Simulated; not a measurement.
# PbOS: the cell at several levels of theory

Cell and atoms of PbOS (Janus 2H monolayer) are relaxed in turn with PBE, r2SCAN, PBEsol, LDA and HSE06. This is a trial cell built on a prototype, not taken from a measured structure, and it needn't be the compound's ground state.

Program: an electronic-structure code. PAW datasets, plane waves, zero pressure. Values at 0 K without nuclear motion; spin polarisation is off, and the phase may be a hypothetical one.

## Step 1: The cell

In-plane lattice: a = 3.063 Å, b = 3.063 Å, γ = 120.0°; thickness between the outer nuclei 2.99 Å. Near Pb stand 3 O at 2.32 Å and 3 S at 2.32 Å; near O stand 3 Pb at 2.32 Å; near S stand 3 Pb at 2.32 Å.

As a file:

```
Pb O S
1.0
     3.06269    0.00000    0.00000
    -1.53134    2.65237    0.00000
     0.00000    0.00000   18.00000
Pb O S
1 1 1
Cartesian
  0.0000 1.7682 9.0000
  1.5313 0.8841 10.4952
  1.5313 0.8841 7.5048
```
Periodic in the plane only; c spans the vacuum.

## Step 2: Relaxation with PBE

Input file input.yaml:

```yaml
crystal:
  lattice:
    - [3.06268882, 0.0, 0.0]
    - [-1.53134441, 2.652366322, 0.0]
    - [0.0, 0.0, 18.0]
  atoms:
    - { symbol: Pb, position: [0.3333333333, 0.6666666667, 0.5] }
    - { symbol: O, position: [0.6666666667, 0.3333333333, 0.5830650511] }
    - { symbol: S, position: [0.6666666667, 0.3333333333, 0.4169349489] }
  periodic: [true, true, false]
kpoints:
  mp_grid: { grid: [12, 12, 1] }
hamiltonian:
  xc: pbe
scf:
  occupations: { method: fermi_dirac, width: 0.02 }
relax:
  f_tol: 0.005
  cell: {}
```

Run with:

```bash
$ dft run input.yaml --threads 4 --pin off --max-ram 5529MiB --backend cpu --events-out ev --progress --plain --runs-dir out
```

Output:

```text
Warning: crystal.periodic: the lattice vector that does not repeat stood 0.000° off the slab's normal, 18.000 Å along it as the deck builds it. The run solves the slab on a vector along the normal, 29.781 Å long, with every atom where it was (on the deck's vector they left 15.01 Å outside them, and the widest stretch free of ions among them is 1.50 Å). A fractional position that the run reports is one of the run's cell, which starts as this one, and not of the deck's: it goes into a deck with that cell's vectors. The slab on that cell runs as it stands in a deck that lists each atom with its symbol and moment, types crystal.periodic and leaves out crystal.checkpoint, crystal.saddle_side, crystal.structure_sha256, crystal.space_group, crystal.setting, crystal.reduce_to_primitive, crystal.supercell, crystal.defects and each atom's wyckoff. Where those keys changed the vectors of the plane, lay the indices of each lattice_plane and lattice_line anew on these rows. Along the normal they count this vector already. An outside_sphere can name other atoms there (type this run's as sites). In the order of the run's atom list the slab is: crystal.lattice: [[3.06268882, 0.0, 0.0], [-1.53134441, 2.652366322, 0.0], [0.0, -0.0, 29.7806836792]]; position: [0.33333333330000003, 0.6666666667000001, 0.3022093144989131]; position: [0.6666666666999999, 0.3333333333, 0.3524153788024095]; position: [0.6666666666999999, 0.3333333333, 0.2520032501954167];
Warning: RAYON_NUM_THREADS=4 ignored (pool sized by the plan → 4); use --threads N
crystal.periodic: the lattice vector that does not repeat stood 0.000° off the slab's normal, 18.000 Å along it as the deck builds it. The run solves the slab on a vector along the normal, 29.781 Å long, with every atom where it was (on the deck's vector they left 15.01 Å outside them, and the widest stretch free of ions among them is 1.50 Å). A fractional position that the run reports is one of the run's cell, which starts as this one, and not of the deck's: it goes into a deck with that cell's vectors. The slab on that cell runs as it stands in a deck that lists each atom with its symbol and moment, types crystal.periodic and leaves out crystal.checkpoint, crystal.saddle_side, crystal.structure_sha256, crystal.space_group, crystal.setting, crystal.reduce_to_primitive, crystal.supercell, crystal.defects and each atom's wyckoff. Where those keys changed the vectors of the plane, lay the indices of each lattice_plane and lattice_line anew on these rows. Along the normal they count this vector already. An outside_sphere can name other atoms there (type this run's as sites). In the order of the run's atom list the slab is: crystal.lattice: [[3.06268882, 0.0, 0.0], [-1.53134441, 2.652366322, 0.0], [0.0, -0.0, 29.7806836792]]; position: [0.33333333330000003, 0.6666666667000001, 0.3022093144989131]; position: [0.6666666666999999, 0.3333333333, 0.3524153788024095]; position: [0.6666666666999999, 0.3333333333, 0.2520032501954167];
Engine: dft, aarch64-unknown-linux-gnu
Pseudopotentials: kind: paw
Pseudopotential: Pb, paw, valence charge 14, recommended cutoff 420 eV (normal), Pb.paw
Pseudopotential: O, paw, valence charge 6, recommended cutoff 420 eV (normal), O.paw
Pseudopotential: S, paw, valence charge 6, recommended cutoff 420 eV (normal), S.paw
Functional definition: PBE
  parameter kappa = 0.804
  parameter beta = 0.06672455060314922
  exchange = pbe_x(kappa = kappa, mu = beta*pi^2/3)
  correlation = pbe_c(beta = beta)
Crystal: 3 atoms, lattice volume = 241.920 Å³
Basis set: ecut = 420 eV, 4695 PW (Γ), exchange–correlation on 48×48×400 points (8 copies of the dense FFT grid, shifted against one another)
Bands: 17, of which v1, the nominal top of the filled ones, is band 13 counted from 1 (12 counted from 0)
Symmetry: 6 space group operations
Space group: P3m1 (ITA 156), of the structure as read, at distance tolerance 6.2e-5 Å
k-points: 19 of 144 (time reversal used)
Non-local potential: Pb, projectors of the file, l = 0: 2, l = 1: 2, l = 2: 2, l = 3: 2
Non-local potential: O, projectors of the file, l = 0: 2, l = 1: 2, l = 2: 1
Non-local potential: S, projectors of the file, l = 0: 2, l = 1: 2, l = 2: 2
PAW form: soft (Blöchl's): semilocal exchange-correlation on the pseudo side does not see the compensation charge
PAW one-centre angular grid: Pb, 590 points (default); XC on 64 Gauss nodes
PAW one-centre angular grid: O, 110 points (default); XC on 64 Gauss nodes
PAW one-centre angular grid: S, 110 points (default); XC on 64 Gauss nodes
Initial density: superposition of atomic densities (neutral atoms: chi_scale 0, normalization atom), corrected by the library's trained network
Initial wavefunctions: pseudopotential atomic-orbital guess
Functional: x = pbe(κ = 0.804, μ = 0.2195149727645171), c = pbe(β = 0.06672455060314922)
SCF iter   1: F=—  HF=-13370.234492 eV  |F-HF|=—  |Δ(HF+E_count)|=         —  Δρ=5.25e-3  dr2=2.37e-1  ethr=1.77e-3  ⟨swp⟩=20.2  Hψ=4437  notcnv=0
preconditioner: auto → none  [insulator: Δε(μ)=0.773 eV  Ē_g=15.251 eV  σ=0.020 eV  W_gap=1.00  n_scr=16 (ndim 8)  ℏωp=12.2 eV  f_vac=0.786  D(μ)=0.00/eV (n_scr^D=0)  ε∞_Penn≈1.6]
SCF iter   2: F=—  HF=-13370.635843 eV  |F-HF|=—  |Δ(HF+E_count)|=   4.01e-1  Δρ=2.01e-2  dr2=5.45e0  ethr=9.13e-4  ⟨swp⟩=6.6  Hψ=1177  notcnv=0  defer=1  recentre
preconditioner: auto → LDOS  [insulator: Δε(μ)=0.165 eV  Ē_g=15.884 eV  σ=0.020 eV  W_gap=0.67  n_scr=16 (ndim 8)  ℏωp=12.2 eV  f_vac=0.785  D(μ)=0.94/eV (n_scr^D=6)  ε∞_Penn≈1.6  β→1.0]
SCF iter   3: F=—  HF=-13370.219052 eV  |F-HF|=—  |Δ(HF+E_count)|=   4.17e-1  Δρ=3.74e-3  dr2=1.11e-1  ethr=9.13e-4  ⟨swp⟩=6.5  Hψ=1125  notcnv=0  defer=1
SCF iter   4: F=—  HF=-13370.207859 eV  |F-HF|=—  |Δ(HF+E_count)|=   1.12e-2  Δρ=1.54e-3  dr2=5.14e-3  ethr=4.27e-4  ⟨swp⟩=3.5  Hψ=623  notcnv=0
SCF iter   5: F=—  HF=-13370.207919 eV  |F-HF|=—  |Δ(HF+E_count)|=   6.00e-5  Δρ=3.29e-4  dr2=2.55e-4  ethr=1.98e-5  ⟨swp⟩=5.4  Hψ=1049  notcnv=0
SCF iter   6: F=—  HF=-13370.207903 eV  |F-HF|=—  |Δ(HF+E_count)|=   1.56e-5  Δρ=1.23e-4  dr2=2.61e-5  ethr=9.79e-7  ⟨swp⟩=3.9  Hψ=869  notcnv=0
SCF iter   7: F=—  HF=-13370.207934 eV  |F-HF|=—  |Δ(HF+E_count)|=   3.08e-5  Δρ=3.17e-5  dr2=1.66e-6  ethr=1.00e-7  ⟨swp⟩=3.9  Hψ=766  notcnv=0
SCF iter   8: F=—  HF=-13370.207939 eV  |F-HF|=—  |Δ(HF+E_count)|=   5.19e-6  Δρ=8.67e-6  dr2=1.33e-7  ethr=6.39e-9  ⟨swp⟩=3.7  Hψ=894  notcnv=0
SCF iter   9: F=-13370.207940 eV  HF=-13370.207940 eV  |F-HF|=2.29e-8  |Δ(HF+E_count)|=   2.04e-7  Δρ=2.24e-6  dr2=1.11e-8  ethr=3.85e-10  ⟨swp⟩=8.4  Hψ=1846  notcnv=0
SCF 1 converged in 9 iterations: F = -13370.207940 eV  dr2 = 1.11e-8
relax step   1: F+E_penalty+E_count = -13370.20793962 eV  Δ(F+E_penalty+E_count) = +0.000e0 eV  max|allowed force component| = 9.224e0 eV/Å  Δτ_max = 0.0000 Å  P = +35.059 N/m  Ω = 241.920 Å³  fix = [c, alpha, beta]  reactions: c +0.000 N/m  (9 SCF iters, dr2 threshold 1.00e-7 eV, accepted)
Crystal: 3 atoms, lattice volume = 264.761 Å³
Basis set: ecut = 420 eV, 5235 PW (Γ), exchange–correlation on 48×48×400 points (8 copies of the dense FFT grid, shifted against one another)
Initial density: handed on by an earlier stage of this run
Initial wavefunctions: those handed on with the density
SCF iter   1: F=—  HF=-13372.836710 eV  |F-HF|=—  |Δ(HF+E_count)|=         —  Δρ=1.08e-2  dr2=1.74e0  ethr=3.10e-3  ⟨swp⟩=15.9  Hψ=3458  notcnv=0
preconditioner: auto → LDOS  [insulator: Δε(μ)=0.102 eV  Ē_g=15.030 eV  σ=0.020 eV  W_gap=0.80  n_scr=16 (ndim 8)  ℏωp=11.6 eV  f_vac=0.783  D(μ)=0.81/eV (n_scr^D=6)  ε∞_Penn≈1.6  β→1.0]
SCF iter   2: F=—  HF=-13372.709698 eV  |F-HF|=—  |Δ(HF+E_count)|=   1.27e-1  Δρ=9.02e-3  dr2=7.95e-1  ethr=3.10e-3  ⟨swp⟩=5.4  Hψ=1010  notcnv=0
SCF iter   3: F=—  HF=-13372.625613 eV  |F-HF|=—  |Δ(HF+E_count)|=   8.41e-2  Δρ=1.92e-3  dr2=1.67e-2  ethr=3.06e-3  ⟨swp⟩=3.8  Hψ=696  notcnv=0
SCF iter   4: F=—  HF=-13372.624447 eV  |F-HF|=—  |Δ(HF+E_count)|=   1.17e-3  Δρ=5.44e-4  dr2=8.25e-4  ethr=6.44e-5  ⟨swp⟩=4.7  Hψ=1030  notcnv=0
SCF iter   5: F=—  HF=-13372.624698 eV  |F-HF|=—  |Δ(HF+E_count)|=   2.51e-4  Δρ=1.27e-4  dr2=6.02e-5  ethr=3.17e-6  ⟨swp⟩=3.6  Hψ=899  notcnv=0
SCF iter   6: F=—  HF=-13372.624746 eV  |F-HF|=—  |Δ(HF+E_count)|=   4.82e-5  Δρ=5.07e-5  dr2=5.33e-6  ethr=2.32e-7  ⟨swp⟩=3.9  Hψ=789  notcnv=0
SCF iter   7: F=—  HF=-13372.624758 eV  |F-HF|=—  |Δ(HF+E_count)|=   1.18e-5  Δρ=1.35e-5  dr2=4.77e-7  ethr=2.05e-8  ⟨swp⟩=3.3  Hψ=835  notcnv=0
SCF iter   8: F=-13372.624759 eV  HF=-13372.624759 eV  |F-HF|=6.39e-8  |Δ(HF+E_count)|=   9.56e-7  Δρ=2.89e-6  dr2=1.99e-8  ethr=1.15e-9  ⟨swp⟩=8.0  Hψ=1793  notcnv=0
SCF 2 converged in 8 iterations: F = -13372.624759 eV  dr2 = 1.99e-8
relax step   2: F+E_penalty+E_count = -13372.62475880 eV  Δ(F+E_penalty+E_count) = -2.417e0 eV  max|allowed force component| = 1.080e0 eV/Å  Δτ_max = 0.1928 Å  P = +15.670 N/m  Ω = 264.761 Å³  energy of the carried Pulay correction = -7.387e-3 eV  fix = [c, alpha, beta]  reactions: c +0.000 N/m  (8 SCF iters, dr2 threshold 3.00e-7 eV, accepted)
Crystal: 3 atoms, lattice volume = 290.183 Å³
Basis set: ecut = 420 eV, 5727 PW (Γ), exchange–correlation on 48×48×400 points (8 copies of the dense FFT grid, shifted against one another)
iter 1 solved again at ethr=3.18e-4 eV; its pass at ethr=3.10e-3 eV (dr2=8.28e-2 eV) is discarded
SCF iter   1: F=—  HF=-13373.164363 eV  |F-HF|=—  |Δ(HF+E_count)|=         —  Δρ=5.24e-3  dr2=8.49e-2  ethr=3.18e-4  ⟨swp⟩=2.7  Hψ=3761  notcnv=0
preconditioner: auto → LDOS  [insulator: Δε(μ)=0.076 eV  Ē_g=14.796 eV  σ=0.020 eV  W_gap=0.70  n_scr=16 (ndim 8)  ℏωp=11.1 eV  f_vac=0.787  D(μ)=1.02/eV (n_scr^D=6)  ε∞_Penn≈1.6  β→1.0]
SCF iter   2: F=—  HF=-13373.198578 eV  |F-HF|=—  |Δ(HF+E_count)|=   3.42e-2  Δρ=9.57e-3  dr2=4.53e-1  ethr=3.18e-4  ⟨swp⟩=3.8  Hψ=803  notcnv=0  recentre
SCF iter   3: F=—  HF=-13373.149244 eV  |F-HF|=—  |Δ(HF+E_count)|=   4.93e-2  Δρ=2.24e-3  dr2=3.69e-2  ethr=3.18e-4  ⟨swp⟩=3.8  Hψ=974  notcnv=0
SCF iter   4: F=—  HF=-13373.145785 eV  |F-HF|=—  |Δ(HF+E_count)|=   3.46e-3  Δρ=3.11e-4  dr2=2.33e-4  ethr=1.42e-4  ⟨swp⟩=2.5  Hψ=483  notcnv=0
SCF iter   5: F=—  HF=-13373.146075 eV  |F-HF|=—  |Δ(HF+E_count)|=   2.90e-4  Δρ=2.62e-4  dr2=1.81e-4  ethr=8.96e-7  ⟨swp⟩=3.9  Hψ=942  notcnv=0
SCF iter   6: F=—  HF=-13373.146060 eV  |F-HF|=—  |Δ(HF+E_count)|=   1.52e-5  Δρ=6.97e-5  dr2=1.24e-5  ethr=6.98e-7  ⟨swp⟩=3.2  Hψ=694  notcnv=0
SCF iter   7: F=—  HF=-13373.146061 eV  |F-HF|=—  |Δ(HF+E_count)|=   1.59e-6  Δρ=1.27e-5  dr2=9.08e-7  ethr=4.78e-8  ⟨swp⟩=3.4  Hψ=766  notcnv=0
SCF iter   8: F=-13373.146062 eV  HF=-13373.146062 eV  |F-HF|=2.85e-7  |Δ(HF+E_count)|=   3.85e-7  Δρ=5.15e-6  dr2=1.07e-7  ethr=1.15e-9  ⟨swp⟩=7.1  Hψ=1683  notcnv=0
SCF 3 converged in 8 iterations: F = -13373.146062 eV  dr2 = 1.07e-7
relax step   3: F+E_penalty+E_count = -13373.14606197 eV  Δ(F+E_penalty+E_count) = -5.213e-1 eV  max|allowed force component| = 9.285e-1 eV/Å  Δτ_max = 0.0289 Å  P = +6.098 N/m  Ω = 290.183 Å³  energy of the carried Pulay correction = -1.487e-2 eV  fix = [c, alpha, beta]  reactions: c +0.000 N/m  (8 SCF iters, dr2 threshold 3.00e-7 eV, accepted)
[... from here on, the SCF cycles and remarks between the steps are left out ...]
relax step   4: F+E_penalty+E_count = -13373.28905707 eV  Δ(F+E_penalty+E_count) = -1.430e-1 eV  max|allowed force component| = 3.968e-1 eV/Å  Δτ_max = 0.0231 Å  P = +1.199 N/m  Ω = 306.899 Å³  energy of the carried Pulay correction = -1.941e-2 eV  fix = [c, alpha, beta]  reactions: c +0.000 N/m  (7 SCF iters, dr2 threshold 3.00e-7 eV, accepted)
relax step   5: F+E_penalty+E_count = -13373.29986761 eV  Δ(F+E_penalty+E_count) = -1.081e-2 eV  max|allowed force component| = 1.258e-1 eV/Å  Δτ_max = 0.0136 Å  P = +0.091 N/m  Ω = 311.159 Å³  energy of the carried Pulay correction = -2.053e-2 eV  fix = [c, alpha, beta]  reactions: c +0.000 N/m  (7 SCF iters, dr2 threshold 3.00e-7 eV, accepted)
relax step   6: F+E_penalty+E_count = -13373.30047540 eV  Δ(F+E_penalty+E_count) = -6.078e-4 eV  max|allowed force component| = 2.326e-2 eV/Å  Δτ_max = 0.0070 Å  P = +0.002 N/m  Ω = 311.623 Å³  energy of the carried Pulay correction = -2.065e-2 eV  fix = [c, alpha, beta]  reactions: c +0.000 N/m  (5 SCF iters, dr2 threshold 3.00e-7 eV, accepted)
relax step   7: F+E_penalty+E_count = -13373.30052680 eV  Δ(F+E_penalty+E_count) = -5.139e-5 eV  max|allowed force component| = 2.148e-2 eV/Å  Δτ_max = 0.0037 Å  P = +0.006 N/m  Ω = 311.446 Å³  energy of the carried Pulay correction = -2.060e-2 eV  fix = [c, alpha, beta]  reactions: c +0.000 N/m  (6 SCF iters, dr2 threshold 3.38e-8 eV, accepted)
relax step   8: F+E_penalty+E_count = -13373.30053124 eV  Δ(F+E_penalty+E_count) = -4.442e-6 eV  max|allowed force component| = 3.836e-4 eV/Å  Δτ_max = 0.0018 Å  P = +0.000 N/m  Ω = 311.555 Å³  energy of the carried Pulay correction = -2.063e-2 eV  fix = [c, alpha, beta]  reactions: c +0.000 N/m  (5 SCF iters, dr2 threshold 2.88e-8 eV, accepted)
relax step   9: F+E_penalty+E_count = -13373.39903439 eV  Δ(F+E_penalty+E_count) = -9.850e-2 eV  max|allowed force component| = 5.415e-3 eV/Å  Δτ_max = 0.0000 Å  P = +1.414 N/m  Ω = 311.555 Å³  fix = [c, alpha, beta]  reactions: c +0.000 N/m  stress off target by 1.41e0 N/m on what of the cell is left free  SCF on the basis re-selected at this cell (its energy is not comparable with the rows above)  (9 SCF iters)
relax step  10: F+E_penalty+E_count = -13373.40823721 eV  Δ(F+E_penalty+E_count) = -9.203e-3 eV  max|allowed force component| = 5.949e-3 eV/Å  Δτ_max = 0.0067 Å  P = +0.321 N/m  Ω = 317.535 Å³  energy of the carried Pulay correction = -1.486e-3 eV  fix = [c, alpha, beta]  reactions: c +0.000 N/m  (6 SCF iters, dr2 threshold 3.00e-7 eV, accepted)
relax step  11: F+E_penalty+E_count = -13373.40835584 eV  Δ(F+E_penalty+E_count) = -1.186e-4 eV  max|allowed force component| = 1.482e-2 eV/Å  Δτ_max = 0.0002 Å  P = +0.007 N/m  Ω = 319.272 Å³  energy of the carried Pulay correction = -1.961e-3 eV  fix = [c, alpha, beta]  reactions: c +0.000 N/m  (5 SCF iters, dr2 threshold 1.52e-7 eV, accepted)
relax step  12: F+E_penalty+E_count = -13373.40834233 eV  Δ(F+E_penalty+E_count) = +1.352e-5 eV  max|allowed force component| = 7.780e-4 eV/Å  Δτ_max = 0.0013 Å  P = -0.000 N/m  Ω = 319.378 Å³  energy of the carried Pulay correction = -1.991e-3 eV  fix = [c, alpha, beta]  reactions: c -0.000 N/m  (5 SCF iters, dr2 threshold 1.37e-8 eV, accepted)
iter 1 solved again at ethr=7.60e-7 eV; its pass at ethr=3.10e-3 eV (dr2=1.98e-4 eV) is discarded
SCF iter   1: F=—  HF=-13373.409926 eV  |F-HF|=—  |Δ(HF+E_count)|=         —  Δρ=6.42e-5  dr2=2.30e-6  ethr=7.60e-7  ⟨swp⟩=5.6  Hψ=4918  notcnv=0
preconditioner: auto → LDOS  [insulator: Δε(μ)=0.156 eV  Ē_g=14.310 eV  σ=0.020 eV  W_gap=0.90  n_scr=16 (ndim 8)  ℏωp=10.6 eV  f_vac=0.784  D(μ)=0.69/eV (n_scr^D=4)  ε∞_Penn≈1.5  β→1.0]
SCF iter   2: F=—  HF=-13373.410387 eV  |F-HF|=—  |Δ(HF+E_count)|=   4.61e-4  Δρ=4.40e-5  dr2=8.74e-6  ethr=8.85e-9  ⟨swp⟩=3.9  Hψ=882  notcnv=0
SCF iter   3: F=—  HF=-13373.410387 eV  |F-HF|=—  |Δ(HF+E_count)|=   3.44e-7  Δρ=1.54e-5  dr2=2.02e-6  ethr=8.85e-9  ⟨swp⟩=2.5  Hψ=629  notcnv=0
SCF iter   4: F=—  HF=-13373.410386 eV  |F-HF|=—  |Δ(HF+E_count)|=   3.33e-7  Δρ=4.95e-6  dr2=8.85e-8  ethr=7.79e-9  ⟨swp⟩=1.7  Hψ=386  notcnv=0
SCF iter   5: F=—  HF=-13373.410387 eV  |F-HF|=—  |Δ(HF+E_count)|=   3.87e-7  Δρ=5.81e-7  dr2=1.71e-9  ethr=3.40e-10  ⟨swp⟩=3.3  Hψ=704  notcnv=0
SCF iter   6: F=—  HF=-13373.410387 eV  |F-HF|=—  |Δ(HF+E_count)|=   1.18e-8  Δρ=1.69e-7  dr2=7.57e-11  ethr=6.57e-12  ⟨swp⟩=3.5  Hψ=757  notcnv=0
SCF iter   7: F=-13373.410387 eV  HF=-13373.410387 eV  |F-HF|=7.82e-11  |Δ(HF+E_count)|=   9.90e-9  Δρ=3.50e-8  dr2=2.37e-12  ethr=1.00e-12  ⟨swp⟩=10.6  Hψ=2361  notcnv=0
SCF 13 converged in 7 iterations: F = -13373.410387 eV  dr2 = 2.37e-12
relax step  13: F+E_penalty+E_count = -13373.41038668 eV  Δ(F+E_penalty+E_count) = -2.044e-3 eV  max|allowed force component| = 5.632e-4 eV/Å  Δτ_max = 0.0000 Å  P = +0.010 N/m  Ω = 319.378 Å³  fix = [c, alpha, beta]  reactions: c +0.000 N/m  stress off target by 1.01e-2 N/m on what of the cell is left free  SCF on the basis re-selected at this cell (its energy is not comparable with the rows above)  (7 SCF iters)
basis re-selected at this cell: Δ(F+E_penalty+E_count) = -2.044e-3 eV, ΔP = +0.010 N/m vs the last step (what re-selecting the basis moved, of the pressure what is left beyond the Pulay correction that the steps carried, after the strain that the cell walked since its last selection, with what the two solves' SCF thresholds leave and, on support functions, any second-order correction that the steps lacked; it is no measure of the basis error at this ecutwfc). This SCF's stress stands 1.01e-2 N/m from its target on what of the cell is left free (relax.cell.stress_2d_tol is 5.00e-2 N/m) and its largest allowed force component is 5.63e-4 eV/Å (relax.f_tol is 5.00e-3 eV/Å): within both
SCF converged after 7 iterations
Free energy (F): -13373.410387 eV
Harris-Foulkes:  -13373.410387 eV  (|F-HF|=7.82e-11)
Internal energy: -13373.409300 eV  (E = F + TS)
E sigma→0 (E₀):  -13373.409843 eV
Entropy (-TS):   -0.001087 eV (-0.362 meV/atom)
Fermi energy:    -6.515391 eV
--- Per-component energies (eV) ---
  E_band       = -432.427105
  E_kinetic    = 567.357788
  E_local      = -36562.788381  (includes V_loc(G=0)·N_el)
  E_nonlocal   = 429.889903
  E_hartree    = 17913.371971
  E_xc         = -387.157884
  E_vxc        = -308.521504  (∫ρ·V_xc dr)
  E_paw        = -11169.943765  (= ΣΔE_a)
  E_vpaw       = -385.111200  (= ΣTr[D̂ρ^β])
  E_aug_tail   = 0.002376  (compensation charges beyond the density's cutoff)
  E_ewald      = 15835.858693
  E_smearing   = -0.001087  (= −TS)
  E_closure    = 0.000000  (closes the sum)
  Σ components = -13373.410387   (vs F -13373.410387, Δ=0.00e0)
--- Forces (eV/Å), atoms counted from 1 ---
  atom   1  Pb     0.00000000     0.00000000     0.00056329
  atom   2  O      0.00000000     0.00000000    -0.00053930
  atom   3  S      0.00000000     0.00000000    -0.00002367
  max |Σ_I F_I| component: 3.19e-7 eV/Å
--- 2D stress c σ (N/m, compression-positive) ---
        0.010059      -0.000000       0.000000
       -0.000000       0.010059       0.000000
        0.000000       0.000000       0.000000
  P = ½ c Tr σ = 0.0101 N/m
--- Relaxed structure (11 steps of the walk, 11 accepted, 2 SCFs on fresh bases) ---
  F+E_penalty+E_count = -13373.41038668 eV   max|allowed force component| = 5.632e-4 eV/Å   (the final SCF, on the basis selected at the relaxed cell)
  cell:  # Å, volume = 319.3785 Å³
    - [3.5190072205863907, -2.524382013842186e-34, -5.585627904049956e-128]
    - [-1.7595036102931954, 3.0475496491286838, -1.8733414951423822e-127]
    - [-5.431299996074402e-127, -2.416958051614354e-126, 29.7806836792]
  atoms:
    - { symbol: Pb, position: [0.3333333333333334, 0.6666666666666669, 0.31003274281669635] }
    - { symbol: O, position: [0.6666666666666667, 0.3333333333333334, 0.34766259319362247] }
    - { symbol: S, position: [0.6666666666666667, 0.3333333333333334, 0.2489326074864205] }
```

Wall time 29 s (4 threads of Arm Neoverse V1, shared host); peak memory 0.49 GiB.

The path of the relaxation:

| step | energy change (meV/atom) | largest force (eV/Å) | area (Å²/atom) |
| --- | --- | --- | --- |
| 1 | 0.0 | 9.2244 | 2.708 |
| 2 | -805.6 | 1.0799 | 2.963 |
| 3 | -979.4 | 0.9285 | 3.248 |
| 4 | -1027.0 | 0.3968 | 3.435 |
| 5 | -1030.6 | 0.1258 | 3.483 |
| 6 | -1030.8 | 0.0233 | 3.488 |
| 7 | -1030.9 | 0.0215 | 3.486 |
| 8 | -1030.9 | 0.0004 | 3.487 |
| 9 | -1063.7 | 0.0054 | 3.487 |
| 10 | -1066.8 | 0.0059 | 3.554 |
| 11 | -1066.8 | 0.0148 | 3.574 |
| 12 | -1066.8 | 0.0008 | 3.575 |
| 13 | -1067.5 | 0.0006 | 3.575 |

The table lists every geometry solved, with passes on a fresh basis, whose energies don't compare exactly with the rows above.

```
                       before  after    change
                a (Å)   3.063  3.519  +14.90 %
       area (Å²/atom)   2.708  3.575  +32.02 %
shortest distance (Å)   2.316  2.320   +0.20 %
        thickness (Å)   2.990  2.940  -0.050 Å
```

(Continued in part 2 of 4.)
